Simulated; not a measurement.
**The series with 49 electrons, In to Es⁵⁰⁺**

One table from this session's results is given with a row withheld; the runs are named, their logs left out.

Method: scalar-relativistic Kohn-Sham, PBE, spin-polarised, spherical densities, point nucleus; open shells are filled with parallel spins first. Code: a radial shooting solver on a logarithmic mesh, Libxc functionals.

### Starting point

| Item | Value |
| --- | --- |
| electrons | 49 |
| ions | In, Xe⁵⁺, Pr¹⁰⁺, Gd¹⁵⁺, Tm²⁰⁺, W²⁵⁺, Au³⁰⁺, Po³⁵⁺, Ac⁴⁰⁺, Pu⁴⁵⁺, Es⁵⁰⁺ |
| configuration | [Kr] 4d10 5s2 5p1 |

Outer shells as boxes (Hund's rule):

[Kr] 4d10 5s2 5p1
```
[Kr] core
4d [↑↓][↑↓][↑↓][↑↓][↑↓]
5s [↑↓]
5p [↑ ][  ][  ]
```

Set-up of the first run:

The run's settings:

```text
Z 49
configuration [Kr] 4d10 5s2 5p1
relativity scalar-relativistic
functional pbe,pbe
spin polarised
nucleus point
c 137.035999084
```

Steps of the session up to this table: In; Xe⁵⁺; Pr¹⁰⁺; Gd¹⁵⁺; Tm²⁰⁺; W²⁵⁺; Au³⁰⁺; Po³⁵⁺; Ac⁴⁰⁺; Pu⁴⁵⁺; Es⁵⁰⁺.

One table of the session follows, with a row left open; its other results are not shown here.

| ion | E (hartree) | ε(4d down) (eV) | ε(5s up) (eV) | ε(5s down) (eV) | ε(5p up) (eV) |
| --- | --- | --- | --- | --- | --- |
| In | -5881.64187 | -18.530 | -8.444 | -7.867 | -2.778 |
| Xe⁵⁺ | -7441.36832 | -119.73 | -74.309 | -73.118 | -59.738 |
| Pr¹⁰⁺ | -9211.5300 | -273.23 | -176.09 | -174.51 | -152.24 |
| Gd¹⁵⁺ | -11198.1452 | -473.27 | -310.36 | -308.43 | -275.90 |
| Tm²⁰⁺ | -13409.0019 | -718.32 | -476.76 | -474.50 | -429.72 |
| W²⁵⁺ | -15853.5850 | -1007.8 | -675.73 | -673.16 | -613.49 |
| Au³⁰⁺ | ? | ? | ? | ? | ? |
| Po³⁵⁺ | -21492.1263 | -1719.5 | -1175.6 | -1172.4 | -1071.5 |
| Ac⁴⁰⁺ | -24716.9132 | -2141.8 | -1479.6 | -1476.1 | -1346.5 |
| Pu⁴⁵⁺ | -28238.8015 | -2608.8 | -1822.4 | -1818.7 | -1652.7 |
| Es⁵⁰⁺ | -32084.6133 | -3120.5 | -2207.0 | -2203.0 | -1990.9 |

**Question.** Estimate the row for Au³⁰⁺.

As computed: E (hartree): -18543.3392; ε(4d down) (eV): -1341.5; ε(5s up) (eV): -908.24; ε(5s down) (eV): -905.36; ε(5p up) (eV): -827.32. In the column «E (hartree)» it lies between Po³⁵⁺ (-21492.1263) and W²⁵⁺ (-15853.5850).

The configuration is held, so it need not be the ground state of every ion.

Time and hardware: 11 timed runs behind this took 0.22 to 0.24 s of wall time each (median 0.23 s), on one thread (processor not recorded).
